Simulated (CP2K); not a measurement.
# CH6GeN− (SMILES N[CH2][GeH2-]), step by step, part 2 of 2

CP2K 2026.2. Earlier steps stand in the parts before.

### Step 5. Energy and forces at MNDO (run 4)

The input, molecule.xyz:

```xyz
9

N     -2.122708     0.731633    -1.328577
C     -1.019168     0.653573    -0.362617
Ge    -1.558148    -0.680567     1.123143
H     -2.349898    -0.228847    -1.575247
H     -1.819348     1.186533    -2.193897
H     -0.875298     1.666593     0.044003
H     -0.070738     0.380383    -0.852097
H     -1.290008    -2.016037     0.034753
H      1.301340    -0.909240     2.023520
```

The input, mol.inp:

```
&GLOBAL
 PROJECT mol
 RUN_TYPE ENERGY_FORCE
 PRINT_LEVEL MEDIUM
&END GLOBAL

&FORCE_EVAL
 METHOD QS
 &DFT
  CHARGE -1
  &QS
   METHOD MNDO
   EPS_DEFAULT 1.0E-10
   &SE
    &COULOMB
     CUTOFF [angstrom] 50
     RC_RANGE [angstrom] 0
    &END COULOMB
    &EXCHANGE
     CUTOFF [angstrom] 50
     RC_RANGE [angstrom] 0
    &END EXCHANGE
   &END SE
  &END QS
  &POISSON
   PERIODIC NONE
   POISSON_SOLVER ANALYTIC
  &END POISSON
  &SCF
   SCF_GUESS ATOMIC
   EPS_SCF 1.0E-06
   MAX_SCF 150
   &DIAGONALIZATION
    ALGORITHM STANDARD
   &END DIAGONALIZATION
   &MIXING
    METHOD DIRECT_P_MIXING
    ALPHA 0.4
   &END MIXING
  &END SCF
  &PRINT
   &MOMENTS
    PERIODIC F
    REFERENCE COM
    MAX_MOMENT 1
   &END MOMENTS
   &MO ON
    ENERGIES T
    OCCUPATION_NUMBERS T
    NDIGITS 6
    &EACH
     QS_SCF 0
    &END EACH
    ADD_LAST NUMERIC
   &END MO
   &HIRSHFELD OFF
   &END HIRSHFELD
  &END PRINT
 &END DFT
 &SUBSYS
  &CELL
   ABC 11.7 11.7 12.2
   PERIODIC NONE
  &END CELL
  &TOPOLOGY
   COORD_FILE_NAME molecule.xyz
   COORD_FILE_FORMAT XYZ
   &CENTER_COORDINATES
   &END CENTER_COORDINATES
  &END TOPOLOGY
 &END SUBSYS
 &PRINT
  &FORCES ON
  &END FORCES
 &END PRINT
&END FORCE_EVAL
```

On the command line:

```bash
$ OMP_NUM_THREADS=1 cp2k.psmp -i mol.inp -o mol.out
```

The program printed, cut to the lines that bear on the results:

```text
CP2K| version string:                                       CP2K version 2026.2
[...]
 GLOBAL| Method name                                                        CP2K
[...]
 GLOBAL| Run type                                                   ENERGY_FORCE
[...]
                             - Atoms:                                          9
[...]
                             - Spherical basis functions:                     18
[...]
 Number of electrons:                                                         20
[...]
     1 P_Mix/Diag. 0.40E+00    0.0     0.92819871       -13.5488992442 -1.35E+01
[...]
    20 DIIS/Diag.  0.18E-06    0.0     0.00000073       -18.2256610120 -2.22E-12
  *** SCF run converged in    20 steps ***
  Core-core repulsion energy [eV]:                            906.96431534214810
  Core Hamiltonian energy [eV]:                              -770.10942696930761
  Two-electron integral energy [eV]:                        -1265.60069241780752
  Electronic energy [eV]:                                   -1402.90977317821148
  Total energy [eV]:                                         -495.94545783606327
  Atomic reference energy [eV]:                               500.50126687951524
  Heat of formation [kcal/mol]:                               105.05946068336479
[...]
 ENERGY| Total FORCE_EVAL ( QS ) energy [hartree]            -18.225661011965666
 FORCES| Atomic forces [hartree/bohr]
 FORCES|   Atom     x               y               z               |f|
 FORCES|      1  1.68450469E-03 -2.43817425E-03 -2.84592799E-04   2.97711988E-03
 FORCES|      2 -2.43284848E-02 -1.45419734E-02  1.28495975E-02   3.11200308E-02
 FORCES|      3  4.58324652E-02 -2.25236404E-02 -4.53767506E-02   6.83152892E-02
 FORCES|      4  1.61070419E-04  8.28869168E-03 -8.44551993E-03   1.18344903E-02
 FORCES|      5 -1.23087736E-03 -8.49817131E-03  8.55746246E-03   1.21228767E-02
 FORCES|      6  2.95501382E-03  7.34016197E-03  5.80729686E-03   9.81502833E-03
 FORCES|      7  8.70684392E-03 -4.87103714E-03  3.68787355E-06   9.97678041E-03
 FORCES|      8 -1.07407275E-02  3.47233247E-02  3.32544340E-02   4.92638801E-02
 FORCES|      9 -2.30398084E-02  2.52081809E-03 -6.36561531E-03   2.40355644E-02
 FORCES| Sum    -1.04083409E-16  2.28983499E-16  3.40005801E-16
 FORCES| Total atomic force                                       4.22931133E-16
[...]
```

Wall time 0.26 s (1 thread of Arm Neoverse V1, shared host).

### Step 6. Energy and gradient at MNDO (run 5)

The input, molecule.xyz:

```xyz
9

N     -2.531193     0.764299    -1.457198
C     -1.427653     0.686239    -0.491238
Ge    -1.966633    -0.647901     0.994522
H     -2.758383    -0.196181    -1.703868
H     -2.227833     1.219199    -2.322518
H     -1.283783     1.699259    -0.084618
H     -0.479223     0.413049    -0.980718
H     -1.698493    -1.983371    -0.093868
H      1.301340    -0.909240     2.023520
```

The input, mol.inp:

```
&GLOBAL
  PROJECT mol
  RUN_TYPE ENERGY_FORCE
  PRINT_LEVEL MEDIUM
&END

&FORCE_EVAL
  METHOD Quickstep
  &DFT
    CHARGE -1
    # Quickstep
    &QS
      METHOD MNDO
      EPS_DEFAULT 1.0E-10
      &SE
        &COULOMB
          CUTOFF [angstrom] 50
          RC_RANGE [angstrom] 0
        &END
        &EXCHANGE
          CUTOFF [angstrom] 50
          RC_RANGE [angstrom] 0
        &END
      &END
    &END
    &POISSON
      PERIODIC NONE
      POISSON_SOLVER ANALYTIC
    &END
    &SCF
      SCF_GUESS ATOMIC
      EPS_SCF 1.0E-06
      MAX_SCF 150
      &DIAGONALIZATION
        ALGORITHM STANDARD
      &END
      &MIXING
        METHOD DIRECT_P_MIXING
        ALPHA 0.4
      &END
    &END
    # extra output
    &PRINT
      &MOMENTS
        PERIODIC F
        REFERENCE COM
        MAX_MOMENT 1
      &END
      &MO ON
        ENERGIES T
        OCCUPATION_NUMBERS T
        NDIGITS 6
        &EACH
          QS_SCF 0
        &END
        ADD_LAST NUMERIC
      &END
      &HIRSHFELD OFF
      &END
    &END
  &END
  &SUBSYS
    &CELL
      ABC 12.1 11.7 12.3
      PERIODIC NONE
    &END
    &TOPOLOGY
      COORD_FILE_NAME molecule.xyz
      COORD_FILE_FORMAT XYZ
      &CENTER_COORDINATES
      &END
    &END
  &END
  &PRINT
    &FORCES ON
    &END
  &END
&END
```

On the command line:

```bash
$ OMP_NUM_THREADS=1 cp2k.psmp mol.inp > mol.out
```

The program printed, cut to the lines that bear on the results:

```text
CP2K| version string:                                       CP2K version 2026.2
[...]
 GLOBAL| Method name                                                        CP2K
[...]
 GLOBAL| Run type                                                   ENERGY_FORCE
[...]
                             - Atoms:                                          9
[...]
                             - Spherical basis functions:                     18
[...]
 Number of electrons:                                                         20
[...]
     1 P_Mix/Diag. 0.40E+00    0.0     0.94082599       -13.5508383004 -1.36E+01
[...]
    19 DIIS/Diag.  0.59E-07    0.0     0.00000042       -18.2106778472 -2.84E-13
  *** SCF run converged in    19 steps ***
  Core-core repulsion energy [eV]:                            901.64044925852386
  Core Hamiltonian energy [eV]:                              -769.71047413974850
  Two-electron integral energy [eV]:                        -1254.93544061153852
  Electronic energy [eV]:                                   -1397.17819444551765
  Total energy [eV]:                                         -495.53774518699390
  Atomic reference energy [eV]:                               500.50126687951524
  Heat of formation [kcal/mol]:                               114.46153847382406
[...]
 ENERGY| Total FORCE_EVAL ( QS ) energy [hartree]            -18.210677847154109
 FORCES| Atomic forces [hartree/bohr]
 FORCES|   Atom     x               y               z               |f|
 FORCES|      1  1.64245660E-03 -2.80473023E-03 -2.19097244E-04   3.25763395E-03
 FORCES|      2 -2.38916740E-02 -1.54923465E-02  1.35391556E-02   3.15298845E-02
 FORCES|      3  3.59906214E-02 -2.16448915E-02 -5.03838939E-02   6.55923999E-02
 FORCES|      4  2.16540516E-04  8.20484807E-03 -8.59197986E-03   1.18822784E-02
 FORCES|      5 -1.45689098E-03 -8.39326470E-03  9.03402113E-03   1.24170432E-02
 FORCES|      6  2.85549067E-03  7.11037439E-03  5.76321604E-03   9.58780006E-03
 FORCES|      7  8.65329405E-03 -4.85298254E-03  1.90139918E-04   9.92305853E-03
 FORCES|      8 -1.07133403E-02  3.62842981E-02  3.42628402E-02   5.10418276E-02
 FORCES|      9 -1.32964980E-02  1.58869485E-03 -3.59440191E-03   1.38650833E-02
 FORCES| Sum     1.59594560E-16  2.35922393E-16 -7.63278329E-17
 FORCES| Total atomic force                                       2.94882582E-16
[...]
```

Wall time 0.26 s (1 thread of Arm Neoverse V1, shared host).

### Step 7. Energy and forces at MNDO (run 6)

The input, molecule.xyz:

```xyz
9

N     -3.348163     0.829632    -1.714440
C     -2.244623     0.751572    -0.748480
Ge    -2.783603    -0.582568     0.737280
H     -3.575353    -0.130848    -1.961110
H     -3.044803     1.284532    -2.579760
H     -2.100753     1.764592    -0.341860
H     -1.296193     0.478382    -1.237960
H     -2.515463    -1.918038    -0.351110
H      1.301340    -0.909240     2.023520
```

mol.inp: that of step 6 with these lines changed.

```diff
@@ -1,3 +1,3 @@
 &GLOBAL
-  PROJECT mol
+  PROJECT_NAME mol
   RUN_TYPE ENERGY_FORCE
@@ -10,3 +10,2 @@
     CHARGE -1
-    # Quickstep
     &QS
@@ -41,3 +40,2 @@
     &END
-    # extra output
     &PRINT
@@ -63,3 +61,3 @@
     &CELL
-      ABC 12.1 11.7 12.3
+      ABC 12.9 11.7 12.6
       PERIODIC NONE
```

On the command line:

```bash
$ OMP_NUM_THREADS=1 cp2k.psmp -i mol.inp -o mol.out
```

The program printed, cut to the lines that bear on the results:

```text
CP2K| version string:                                       CP2K version 2026.2
[...]
 GLOBAL| Method name                                                        CP2K
[...]
 GLOBAL| Run type                                                   ENERGY_FORCE
[...]
                             - Atoms:                                          9
[...]
                             - Spherical basis functions:                     18
[...]
 Number of electrons:                                                         20
[...]
     1 P_Mix/Diag. 0.40E+00    0.0     0.94423174       -13.5524521555 -1.36E+01
[...]
    28 DIIS/Diag.  0.63E-06    0.0     0.00000043       -18.1944814333 -9.59E-12
  *** SCF run converged in    28 steps ***
  Core-core repulsion energy [eV]:                            893.09142677567218
  Core Hamiltonian energy [eV]:                              -768.39284424166544
  Two-electron integral energy [eV]:                        -1239.59120177265663
  Electronic energy [eV]:                                   -1388.18844512799365
  Total energy [eV]:                                         -495.09701835232158
  Atomic reference energy [eV]:                               500.50126687951524
  Heat of formation [kcal/mol]:                               124.62494153083004
[...]
 ENERGY| Total FORCE_EVAL ( QS ) energy [hartree]            -18.194481433293383
 FORCES| Atomic forces [hartree/bohr]
 FORCES|   Atom     x               y               z               |f|
 FORCES|      1  1.62868205E-03 -3.54679327E-03  4.49390486E-06   3.90286663E-03
 FORCES|      2 -2.34792813E-02 -1.73878186E-02  1.48813791E-02   3.27882346E-02
 FORCES|      3  2.73519997E-02 -2.09266422E-02 -5.75958986E-02   6.71069577E-02
 FORCES|      4  3.48573080E-04  8.02269665E-03 -8.88158007E-03   1.19736222E-02
 FORCES|      5 -1.92169560E-03 -8.11186513E-03  9.95321222E-03   1.29831315E-02
 FORCES|      6  2.73247251E-03  6.77023477E-03  5.67492376E-03   9.24701274E-03
 FORCES|      7  8.57684485E-03 -4.78369869E-03  5.16000529E-04   9.83424106E-03
 FORCES|      8 -1.10679130E-02  3.92879652E-02  3.63591242E-02   5.46628651E-02
 FORCES|      9 -4.16968230E-03  6.75921243E-04 -9.11655100E-04   4.32136958E-03
 FORCES| Sum    -2.94902991E-17 -4.16333634E-17  8.32667268E-17
 FORCES| Total atomic force                                       9.76543009E-17
[...]
```

Run time: 0.28 s. Hardware: 1 thread of Arm Neoverse V1, shared host.

### Step 8. What came out

What follows sums up all 2 parts.

| quantity | value |
| --- | --- |
| run 1, MNDO: total energy | -18.33208 Eh |
| run 1, MNDO: HOMO energy | -1.31 eV |
| run 1, MNDO: heat of formation at this unrelaxed shape | 38.3 kcal/mol |
| run 1, MNDO: largest force on an atom | 3.904 eV/Å |
| run 2, MNDO: total energy | -18.29042 Eh |
| run 2, MNDO: HOMO energy | -1.60 eV |
| run 2, MNDO: heat of formation at this unrelaxed shape | 64.4 kcal/mol |
| run 2, MNDO: largest force on an atom | 4.490 eV/Å |
| run 3, MNDO: total energy | -18.25126 Eh |
| run 3, MNDO: HOMO energy | -1.59 eV |
| run 3, MNDO: heat of formation at this unrelaxed shape | 89.0 kcal/mol |
| run 3, MNDO: largest force on an atom | 3.923 eV/Å |
| run 4, MNDO: total energy | -18.22566 Eh |
| run 4, MNDO: HOMO energy | -1.09 eV |
| run 4, MNDO: heat of formation at this unrelaxed shape | 105.1 kcal/mol |
| run 4, MNDO: largest force on an atom | 3.513 eV/Å |
| run 5, MNDO: total energy | -18.21068 Eh |
| run 5, MNDO: HOMO energy | -0.61 eV |
| run 5, MNDO: heat of formation at this unrelaxed shape | 114.5 kcal/mol |
| run 5, MNDO: largest force on an atom | 3.373 eV/Å |
| run 6, MNDO: total energy | -18.19448 Eh |
| run 6, MNDO: HOMO energy | 0.44 eV |
| run 6, MNDO: heat of formation at this unrelaxed shape | 124.6 kcal/mol |
| run 6, MNDO: largest force on an atom | 3.451 eV/Å |

